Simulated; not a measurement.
# C3H7GaO: the cost of one run

Computed with an electronic-structure code. Level: RKS SPW92 (LDA)/def2-SVP.

## Step 1: Starting geometry

SMILES `C=CO[CH2][GaH2]`, 12 atoms, charge 0, spin multiplicity 1.

Atoms are counted from 1 here; the program's logs count them from 0.

Bond lengths: C1–C2 1.348 Å, C1–H6 1.098 Å, C1–H7 1.099 Å, C2–O3 1.360 Å, C2–H8 1.103 Å, O3–C4 1.439 Å, C4–Ga5 2.007 Å, C4–H9 1.114 Å, C4–H10 1.114 Å, Ga5–H11 1.582 Å, Ga5–H12 1.582 Å. Angles: C2–C1–H6 118.9°, C2–C1–H7 123.0°, H6–C1–H7 118.0°, C1–C2–O3 127.6°, C1–C2–H8 122.5°, O3–C2–H8 109.9°, C2–O3–C4 118.1°, O3–C4–Ga5 97.9°, O3–C4–H9 110.5°, O3–C4–H10 110.5°, Ga5–C4–H9 114.7°, Ga5–C4–H10 114.8°, H9–C4–H10 108.2°, C4–Ga5–H11 119.3°, C4–Ga5–H12 119.3°, H11–Ga5–H12 121.2°.

As a file:

```
C    -0.94982    0.91656    1.78603
C    -0.97969   -0.29398    1.19481
O    -0.31653   -0.68672    0.07384
C     0.52759    0.27436   -0.58535
Ga    1.16995   -0.90076   -2.07990
H    -1.54430    1.07870    2.69493
H    -0.35494    1.75650    1.40145
H    -1.57818   -1.13220    1.58905
H    -0.06825    1.15724   -0.91080
H     1.32577    0.62967    0.10531
H     0.32274   -0.99057   -3.41269
H     2.44567   -1.80879   -1.85668
```

This geometry comes from a loose relaxation at PBE in a small basis, which is not shown.

## Step 3: The grid

- angle H6–C1–C2: 15 values from 74.2 to 164.2 °
- dihedral H6–C1–C2–O3: 15 values from −180 to 156 °, periodic

Nothing else is relaxed (all other coordinates rigid). Energies count from the relaxed molecule at the same level. Points are written as (first, second).

(The set-up runs are not shown.)

## Step 4: The run at (151.4°, −108°)

Contents of input.yaml:

```yaml
crystal:
  periodic: [false, false, false]
  atoms:
    - { symbol: C, position_ang: [-0.931398, 0.88581, 1.744111] }
    - { symbol: C, position_ang: [-0.952241, -0.313201, 1.148036] }
    - { symbol: O, position_ang: [0.043708, -1.215144, 1.138952] }
    - { symbol: C, position_ang: [1.242768, -0.889867, 1.818912] }
    - { symbol: Ga, position_ang: [2.13616, -2.588894, 1.37433] }
    - { symbol: H, position_ang: [-1.249948, 1.573883, 2.541225] }
    - { symbol: H, position_ang: [-0.332602, 1.726392, 1.357713] }
    - { symbol: H, position_ang: [-1.825688, -0.689507, 0.584548] }
    - { symbol: H, position_ang: [1.703151, 0.032133, 1.389425] }
    - { symbol: H, position_ang: [1.046039, -0.709208, 2.902961] }
    - { symbol: H, position_ang: [2.906416, -2.705245, 0.010962] }
    - { symbol: H, position_ang: [1.902235, -3.832331, 2.304216] }
basis:
  gaussian: { orbitals: def2-SVP }
hamiltonian:
  xc: lda
output:
  forces: true
```

Launch:

```
$ dft run input.yaml --threads 1 --pin off --max-ram 2560MiB --backend cpu --events-out ev --progress --plain --runs-dir out
```

What time and memory should one allow on 1 thread of AMD EPYC 9R45 (Zen 5), shared host?

About 1.3 s, with a peak of 0.17 GiB.
